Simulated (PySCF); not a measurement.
# B2PLYP/cc-pVDZ run of CH3NOSSi (SMILES [H]/N=C1/S[SiH]1O)

Aim: the vertical ionisation energy of CH3NOSSi at B2PLYP/cc-pVDZ, from 2 runs. 

Program for the calculation: PySCF 2.14.0.

## 1. The molecule

CH3NOSSi has 8 atoms, charge 0, and is taken as a singlet. As SMILES, `[H]/N=C1/S[SiH]1O`. The shape is that of a PBE0-D4/def2-TZVP optimisation. This is one conformer, not always the lowest.

Bond lengths: N1–C2 1.252 Å, C2–S3 1.831 Å, C2–Si4 1.825 Å, S3–Si4 2.100 Å, Si4–O5 1.628 Å, N1–H6 1.020 Å, Si4–H7 1.472 Å, O5–H8 0.960 Å. Some angles: N1–C2–S3 127.6°, N1–C2–Si4 162.3°, S3–C2–Si4 70.1°, C2–S3–Si4 54.8°, C2–Si4–S3 55.1°, C2–Si4–O5 124.0°, S3–Si4–O5 121.8°, C2–N1–H6 110.6°, C2–Si4–H7 122.3°, S3–Si4–H7 120.6°.

## 2. A single-point energy at B2PLYP/cc-pVDZ

Input file calc.py:

```python
from pyscf import gto, dft, mp

system = gto.M(
    atom=[
    ('N', (0.190900, 1.673800, 1.393300)),
    ('C', (0.219800, 0.565600, 0.811600)),
    ('S', (-0.007900, -1.092800, 1.554500)),
    ('Si', (0.323000, -0.715300, -0.484600)),
    ('O', (-0.831600, -0.972800, -1.603400)),
    ('H', (0.347300, 2.431900, 0.729100)),
    ('H', (1.597600, -1.091500, -1.118200)),
    ('H', (-1.746800, -0.856000, -1.337900)),
],
    spin=0,
    max_memory=1860,
    basis='cc-pvdz',
    verbose=3,
)

mf = dft.RKS(system, xc='0.53*HF + 0.47*B88, 0.73*LYP')
mf.conv_tol = 1e-10
mf.grids.level = 6
mf.kernel()
if not mf.converged:
    mf = mf.newton().run(mf.mo_coeff, mf.mo_occ)

pt = mp.MP2(mf, frozen=13).run()
e_tot = mf.e_tot + 0.27 * pt.e_corr
print('PT2 part  %.8f' % (0.27 * pt.e_corr))
print('E(%s) = %.9f' % ('B2PLYP', e_tot))
```

On the command line:

```bash
$ OMP_NUM_THREADS=1 python calc.py
```

Log:

```text
converged SCF energy = -856.931896103034
E(RMP2) = -857.804036757531  E_corr = -0.872140654497039
E(SCS-RMP2) = -857.777427978007  E_corr = -0.845531874972681
PT2 part  -0.23547798
E(B2PLYP) = -857.167374080
```

It took 39 s on 1 thread of Arm Neoverse V1, shared host; peak memory 0.49 GiB.

## 3. The doublet cation

Input file input.xyz:

```xyz
8
CH3NOSSi
N      0.190900     1.673800     1.393300
C      0.219800     0.565600     0.811600
S     -0.007900    -1.092800     1.554500
Si     0.323000    -0.715300    -0.484600
O     -0.831600    -0.972800    -1.603400
H      0.347300     2.431900     0.729100
H      1.597600    -1.091500    -1.118200
H     -1.746800    -0.856000    -1.337900
```

Input file input.py:

```python
from pyscf import gto, dft, mp

system = gto.M(
    atom='input.xyz',
    max_memory=1860,
    basis='cc-pvdz',
    verbose=4,
    charge=1,
    spin=1,
)

myscf = dft.UKS(system, xc='0.53*HF + 0.47*B88, 0.73*LYP')
myscf.conv_tol = 1e-10
myscf.grids.level = 6
myscf.kernel()
if not myscf.converged:
    myscf = myscf.newton().run(myscf.mo_coeff, myscf.mo_occ)

pt = mp.MP2(myscf, frozen=13).run()
e_final = myscf.e_tot + 0.27 * pt.e_corr
print('PT2 part  %.8f' % (0.27 * pt.e_corr))
print(f'total energy: {e_final:.8f} hartree')
```

On the command line:

```bash
$ OMP_NUM_THREADS=1 python input.py
```

Log:

```text
PySCF version 2.14.0

[INPUT] num. atoms = 8
[INPUT] num. electrons = 53
[INPUT] charge = 1
[INPUT] spin (= nelec alpha-beta = 2S) = 1
[INPUT] symmetry False subgroup None
[INPUT] Mole.unit = angstrom
[INPUT] Symbol           X                Y                Z      unit          X                Y                Z       unit  Magmom
[INPUT]  1 N      0.190900000000   1.673800000000   1.393300000000 AA    0.360748717179   3.163023587297   2.632955409357 Bohr   0.0
[INPUT]  2 C      0.219800000000   0.565600000000   0.811600000000 AA    0.415361802179   1.068829096054   1.533701722697 Bohr   0.0
[INPUT]  3 S     -0.007900000000  -1.092800000000   1.554500000000 AA   -0.014928836384  -2.065092708925   2.937579260636 Bohr   0.0
[INPUT]  4 Si     0.323000000000  -0.715300000000  -0.484600000000 AA    0.610381538235  -1.351721096901  -0.915761279964 Bohr   0.0
[INPUT]  5 O     -0.831600000000  -0.972800000000  -1.603400000000 AA   -1.571496245188  -1.838325573977  -3.029986868128 Bohr   0.0
[INPUT]  6 H      0.347300000000   2.431900000000   0.729100000000 AA    0.656301883061   4.595624962330   1.377799317420 Bohr   0.0
[INPUT]  7 H      1.597600000000  -1.091500000000  -1.118200000000 AA    3.019026456605  -2.062636064963  -2.113091752489 Bohr   0.0
[INPUT]  8 H     -1.746800000000  -0.856000000000  -1.337900000000 AA   -3.300973594390  -1.617605562628  -2.528264582056 Bohr   0.0

nuclear repulsion = 272.12073497801
number of shells = 34
number of NR pGTOs = 181
number of NR cGTOs = 93
basis = cc-pvdz
ecp = {}

******** <class 'pyscf.dft.uks.UKS'> ********
method = UKS
initial guess = minao
damping factor = 0
level_shift factor = 0
DIIS = <class 'pyscf.scf.diis.CDIIS'>
diis_start_cycle = 1
diis_space = 8
diis_damp = 0
SCF conv_tol = 1e-10
SCF conv_tol_grad = None
SCF max_cycles = 50
direct_scf = True
direct_scf_tol = 1e-13
number electrons alpha = 27  beta = 26
[... 101 lines left out ...]
cycle= 21 E= -856.607621337225  delta_E= -3.49e-07  |g|= 6.77e-05  |ddm|= 0.00334
[... the frontier-level lines of each cycle are left out ...]
cycle= 22 E= -856.607621443748  delta_E= -1.07e-07  |g|= 3.8e-05  |ddm|= 0.00222
cycle= 23 E= -856.607621459142  delta_E= -1.54e-08  |g|= 1.98e-05  |ddm|= 0.000833
cycle= 24 E= -856.607621460734  delta_E= -1.59e-09  |g|= 1.41e-05  |ddm|= 0.000225
cycle= 25 E= -856.607621461213  delta_E= -4.79e-10  |g|= 8.08e-06  |ddm|= 6.42e-05
cycle= 26 E= -856.607621461387  delta_E= -1.74e-10  |g|= 4.93e-06  |ddm|= 3.02e-05
cycle= 27 E= -856.607621461475  delta_E= -8.84e-11  |g|= 3.02e-06  |ddm|= 2.98e-05
Extra cycle  E= -856.607621461494  delta_E= -1.89e-11  |g|= 2.73e-06  |ddm|= 6.75e-06
converged SCF energy = -856.607621461494  <S^2> = 0.77530435  2S+1 = 2.0251463

******** <class 'pyscf.mp.ump2.UMP2'> ********
nocc = (np.int64(14), np.int64(13)), nmo = (80, 80)
frozen orbitals 13
E(UMP2) = -857.4819066699  E_corr = -0.874285208405275
E(SCS-UMP2) = -857.451289546771  E_corr = -0.843668085276999
E_corr(same-spin) = -0.237085574779998
E_corr(oppo-spin) = -0.637199633625277
PT2 part  -0.23605701
total energy: -856.84367847 hartree
```

Run time: 2.3 min. Hardware: 1 thread of Arm Neoverse V1, shared host; peak memory 0.51 GiB.

## 4. Results

At B2PLYP/cc-pVDZ, 13 core orbitals frozen:

| quantity | value |
| --- | --- |
| singlet CH3NOSSi: total energy | -857.16737 Eh |
| singlet CH3NOSSi: dipole moment (SCF part) | 2.66 D |
| singlet CH3NOSSi: HOMO energy (SCF part's orbitals) | -7.92 eV |
| singlet CH3NOSSi: LUMO energy (SCF part's orbitals) | 0.61 eV |
| singlet CH3NOSSi: HOMO–LUMO gap (SCF part's orbitals) | 8.53 eV |
| doublet cation: total energy | -856.84368 Eh |
| doublet cation: HOMO energy (SCF part's orbitals) (highest over α and β) | -14.52 eV |
| doublet cation: LUMO energy (SCF part's orbitals) (lowest over α and β) | -9.67 eV |
| doublet cation: ⟨S²⟩ | 0.775 |
| vertical ionisation energy (to the doublet cation) | 8.808 eV |

**Reading.** The vertical ionisation energy comes to 8.81 eV (203 kcal/mol). The negative HOMO energy of the first species, 7.92 eV, lies 0.89 eV below that difference. Mulliken charges (doublet cation) run from -0.29 on O5 to +0.71 on Si4; they depend strongly on the basis.
